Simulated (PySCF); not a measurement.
# From one method to the next for HgCl, part 2 of 2

PySCF 2.14.0; each run moves one setting of the base script, with the edits that it forces. Earlier steps stand in the parts before.

## Step 5: TDHF (UHF)

Edit 3 changes step after the SCF: none → tddft; SCF type: ROHF → UHF; number of roots: none → 5.

The input, input.py:

```python
from pyscf import gto, scf, tdscf

mol = gto.M(
    atom='Hg 0 0 0; Cl 0 0 2.508',
    basis='sbkjc',
    ecp={'Hg': 'sbkjc', 'Cl': 'sbkjc'},
    charge=0,
    spin=1,
    verbose=4,
)
mf = scf.UHF(mol)
mf.kernel()
td = tdscf.TDHF(mf)
td.nstates = 5
td.kernel()
td.analyze(verbose=3)
mf.dip_moment()
print('orbital energies (hartree):', [e[max(0, n-3):n+3].round(4) for e, n in zip(mf.mo_energy, mol.nelec)])
```

On the command line:

```sh
$ OMP_NUM_THREADS=1 python input.py
```

Standard output:

```text
[... 20 set-up lines left out, the same as in an earlier log ...]
******** <class 'pyscf.scf.uhf.UHF'> ********
method = UHF
[... 12 set-up lines left out, the same as in an earlier log ...]
number electrons alpha = 14  beta = 13
[... 1 set-up line left out, the same as in an earlier log ...]
init E= -167.430509930389
[... the frontier-level lines of each cycle are left out ...]

cycle= 1 E= -156.044204210273  delta_E= 11.4  |g|= 4.33  |ddm|=  5.6
cycle= 2 E= -156.02178189162  delta_E= 0.0224  |g|= 4.62  |ddm|= 7.34
cycle= 3 E= -166.823101535983  delta_E= -10.8  |g|= 1.18  |ddm|= 4.91
cycle= 4 E= -167.148884394115  delta_E= -0.326  |g|= 0.688  |ddm|= 1.89
cycle= 5 E= -167.498217028639  delta_E= -0.349  |g|= 0.134  |ddm|= 0.754
cycle= 6 E= -167.51664272662  delta_E= -0.0184  |g|= 0.0353  |ddm|= 0.299
cycle= 7 E= -167.518340369926  delta_E= -0.0017  |g|= 0.0142  |ddm|= 0.0731
cycle= 8 E= -167.518880809082  delta_E= -0.00054  |g|= 0.00361  |ddm|= 0.0598
cycle= 9 E= -167.518925096417  delta_E= -4.43e-05  |g|= 0.00144  |ddm|= 0.0166
cycle= 10 E= -167.518933449215  delta_E= -8.35e-06  |g|= 0.00073  |ddm|= 0.00691
cycle= 11 E= -167.518936461196  delta_E= -3.01e-06  |g|= 0.000259  |ddm|= 0.00529
cycle= 12 E= -167.518936915139  delta_E= -4.54e-07  |g|= 7.34e-05  |ddm|= 0.00228
cycle= 13 E= -167.518936942343  delta_E= -2.72e-08  |g|= 2.13e-05  |ddm|= 0.000537
cycle= 14 E= -167.518936943954  delta_E= -1.61e-09  |g|= 6.48e-06  |ddm|= 0.00012
cycle= 15 E= -167.51893694406  delta_E= -1.07e-10  |g|= 1.23e-06  |ddm|= 3.2e-05
Extra cycle  E= -167.518936944063  delta_E= -2.7e-12  |g|= 6.3e-07  |ddm|= 2.4e-06
converged SCF energy = -167.518936944063  <S^2> = 0.76869533  2S+1 = 2.0186088

******** <class 'pyscf.tdscf.uhf.TDHF'> for <class 'pyscf.scf.uhf.UHF'> ********
nstates = 5
deg_eia_thresh = 1.000e-03
wfnsym = None
conv_tol = 1e-05
eigh lindep = 1e-12
eigh level_shift = 0
eigh max_cycle = 100

Excitation energies (eV)
[3.32034813 3.32034813 3.68730445 4.67744441 4.67744441]

** Excitation energies and oscillator strengths **
Excited State   1:      3.32035 eV    373.41 nm  f=0.0012
Excited State   2:      3.32035 eV    373.41 nm  f=0.0012
Excited State   3:      3.68730 eV    336.25 nm  f=0.1375
Excited State   4:      4.67744 eV    265.07 nm  f=0.1509
Excited State   5:      4.67744 eV    265.07 nm  f=0.1509
Dipole moment(X, Y, Z, Debye): -0.00000, -0.00000, -4.77937
orbital energies (hartree): [array([-0.4198, -0.4198, -0.35  ,  0.0318,  0.0318,  0.0905]), array([-0.4177, -0.4101, -0.4101, -0.0442,  0.0576,  0.0576])]
```

Wall time 4 s (1 thread of Arm Neoverse V1, shared host).

This run: E(SCF) = -167.518937 Eh (-0.0882 eV from the base), 15 cycles, ⟨S²⟩ = 0.769, μ = 4.78 D, excitations 3.32, 3.32, 3.69, 4.68, 4.68 eV.

Spectrum from the printed roots.

```json
{"excitation energy (eV)": "3.32", "relative intensity": "1"}
{"excitation energy (eV)": "3.69", "relative intensity": "46"}
{"excitation energy (eV)": "4.68", "relative intensity": "100"}
```

## Step 6: UHF

Edit 4 changes SCF type: ROHF → UHF.

The input, input.py:

```python
from pyscf import gto, scf

mol = gto.M(
    atom='Hg 0 0 0; Cl 0 0 2.508',
    basis='sbkjc',
    ecp={'Hg': 'sbkjc', 'Cl': 'sbkjc'},
    charge=0,
    spin=1,
    verbose=4,
)
mf = scf.UHF(mol)
mf.kernel()
mf.dip_moment()
print('orbital energies (hartree):', [e[max(0, n-3):n+3].round(4) for e, n in zip(mf.mo_energy, mol.nelec)])
```

On the command line:

```sh
$ OMP_NUM_THREADS=1 python input.py
```

Standard output:

```text
[... 36 set-up lines left out, the same as in an earlier log ...]
init E= -167.430509930389
[... the frontier-level lines of each cycle are left out ...]

cycle= 1 E= -156.044204210273  delta_E= 11.4  |g|= 4.33  |ddm|=  5.6
cycle= 2 E= -156.02178189162  delta_E= 0.0224  |g|= 4.62  |ddm|= 7.34
cycle= 3 E= -166.823101535983  delta_E= -10.8  |g|= 1.18  |ddm|= 4.91
cycle= 4 E= -167.148884394115  delta_E= -0.326  |g|= 0.688  |ddm|= 1.89
cycle= 5 E= -167.498217028639  delta_E= -0.349  |g|= 0.134  |ddm|= 0.754
cycle= 6 E= -167.51664272662  delta_E= -0.0184  |g|= 0.0353  |ddm|= 0.299
cycle= 7 E= -167.518340369926  delta_E= -0.0017  |g|= 0.0142  |ddm|= 0.0731
cycle= 8 E= -167.518880809082  delta_E= -0.00054  |g|= 0.00361  |ddm|= 0.0598
cycle= 9 E= -167.518925096417  delta_E= -4.43e-05  |g|= 0.00144  |ddm|= 0.0166
cycle= 10 E= -167.518933449215  delta_E= -8.35e-06  |g|= 0.00073  |ddm|= 0.00691
cycle= 11 E= -167.518936461196  delta_E= -3.01e-06  |g|= 0.000259  |ddm|= 0.00529
cycle= 12 E= -167.518936915139  delta_E= -4.54e-07  |g|= 7.34e-05  |ddm|= 0.00228
cycle= 13 E= -167.518936942343  delta_E= -2.72e-08  |g|= 2.13e-05  |ddm|= 0.000537
cycle= 14 E= -167.518936943954  delta_E= -1.61e-09  |g|= 6.48e-06  |ddm|= 0.00012
cycle= 15 E= -167.51893694406  delta_E= -1.07e-10  |g|= 1.23e-06  |ddm|= 3.2e-05
Extra cycle  E= -167.518936944063  delta_E= -2.7e-12  |g|= 6.3e-07  |ddm|= 2.4e-06
converged SCF energy = -167.518936944063  <S^2> = 0.76869533  2S+1 = 2.0186088
Dipole moment(X, Y, Z, Debye): -0.00000, -0.00000, -4.77937
orbital energies (hartree): [array([-0.4198, -0.4198, -0.35  ,  0.0318,  0.0318,  0.0905]), array([-0.4177, -0.4101, -0.4101, -0.0442,  0.0576,  0.0576])]
```

Wall time 0.95 s (1 thread of Arm Neoverse V1, shared host).

This run: E(SCF) = -167.518937 Eh (-0.0882 eV from the base), 15 cycles, ⟨S²⟩ = 0.769, μ = 4.78 D.

## Step 7: MP2 (UHF)

Edit 5 changes step after the SCF: none → mp2; SCF type: ROHF → UHF.

The input, input.py:

```python
from pyscf import gto, scf, mp

mol = gto.M(
    atom='Hg 0 0 0; Cl 0 0 2.508',
    basis='sbkjc',
    ecp={'Hg': 'sbkjc', 'Cl': 'sbkjc'},
    charge=0,
    spin=1,
    verbose=4,
)
mf = scf.UHF(mol)
mf.kernel()
mp.MP2(mf).kernel()
mf.dip_moment()
print('orbital energies (hartree):', [e[max(0, n-3):n+3].round(4) for e, n in zip(mf.mo_energy, mol.nelec)])
```

On the command line:

```sh
$ OMP_NUM_THREADS=1 python input.py
```

Standard output:

```text
[... 36 set-up lines left out, the same as in an earlier log ...]
init E= -167.430509930389
[... the frontier-level lines of each cycle are left out ...]

cycle= 1 E= -156.044204210273  delta_E= 11.4  |g|= 4.33  |ddm|=  5.6
cycle= 2 E= -156.02178189162  delta_E= 0.0224  |g|= 4.62  |ddm|= 7.34
cycle= 3 E= -166.823101535983  delta_E= -10.8  |g|= 1.18  |ddm|= 4.91
cycle= 4 E= -167.148884394115  delta_E= -0.326  |g|= 0.688  |ddm|= 1.89
cycle= 5 E= -167.498217028639  delta_E= -0.349  |g|= 0.134  |ddm|= 0.754
cycle= 6 E= -167.51664272662  delta_E= -0.0184  |g|= 0.0353  |ddm|= 0.299
cycle= 7 E= -167.518340369926  delta_E= -0.0017  |g|= 0.0142  |ddm|= 0.0731
cycle= 8 E= -167.518880809082  delta_E= -0.00054  |g|= 0.00361  |ddm|= 0.0598
cycle= 9 E= -167.518925096417  delta_E= -4.43e-05  |g|= 0.00144  |ddm|= 0.0166
cycle= 10 E= -167.518933449215  delta_E= -8.35e-06  |g|= 0.00073  |ddm|= 0.00691
cycle= 11 E= -167.518936461196  delta_E= -3.01e-06  |g|= 0.000259  |ddm|= 0.00529
cycle= 12 E= -167.518936915139  delta_E= -4.54e-07  |g|= 7.34e-05  |ddm|= 0.00228
cycle= 13 E= -167.518936942343  delta_E= -2.72e-08  |g|= 2.13e-05  |ddm|= 0.000537
cycle= 14 E= -167.518936943954  delta_E= -1.61e-09  |g|= 6.48e-06  |ddm|= 0.00012
cycle= 15 E= -167.51893694406  delta_E= -1.07e-10  |g|= 1.23e-06  |ddm|= 3.2e-05
Extra cycle  E= -167.518936944063  delta_E= -2.7e-12  |g|= 6.3e-07  |ddm|= 2.4e-06
converged SCF energy = -167.518936944063  <S^2> = 0.76869533  2S+1 = 2.0186088

******** <class 'pyscf.mp.ump2.UMP2'> ********
nocc = (np.int64(14), np.int64(13)), nmo = (39, 39)
E(UMP2) = -167.687302965024  E_corr = -0.168366020961496
E(SCS-UMP2) = -167.675603585929  E_corr = -0.156666641866578
E_corr(same-spin) = -0.0523529807160203
E_corr(oppo-spin) = -0.116013040245476
Dipole moment(X, Y, Z, Debye): -0.00000, -0.00000, -4.77937
orbital energies (hartree): [array([-0.4198, -0.4198, -0.35  ,  0.0318,  0.0318,  0.0905]), array([-0.4177, -0.4101, -0.4101, -0.0442,  0.0576,  0.0576])]
```

It took 1.2 s on 1 thread of Arm Neoverse V1, shared host.

This run: E(SCF) = -167.518937 Eh (-0.0882 eV from the base), 15 cycles, E(MP2) − E(SCF) = -0.16837 Eh, ⟨S²⟩ = 0.769, μ = 4.78 D (of the SCF density).

## Step 8: All runs together

This closing draws on all 2 parts.

```
          run  E(SCF) (hartree)  from base (eV)  cycles  gap, α spin (eV)  SCF dipole (D)              after the SCF
         base       -167.515696               0      13               n/a            5.10                        n/a
  wb97 (ROKS)       -168.630586  not comparable      14               n/a            4.24                        n/a
revpbe (ROKS)       -168.734753  not comparable      14               n/a            3.21                        n/a
   TDHF (UHF)       -167.518937         -0.0882      15             10.39            4.78  lowest root found 3.32 eV
          UHF       -167.518937         -0.0882      15             10.39            4.78                        n/a
    MP2 (UHF)       -167.518937         -0.0882      15             10.39            4.78  MP2 correlation -4.581 eV
```

Wall time on 1 thread of Arm Neoverse V1, shared host, start-up included: base 1 s; wb97 (ROKS) 3.9 s; revpbe (ROKS) 3.2 s; TDHF (UHF) 4 s; UHF 0.95 s; MP2 (UHF) 1.2 s.

What this shows: A lower total energy from another functional means nothing by itself. The dearest run is “TDHF (UHF)”, at 4 s against 1 s.
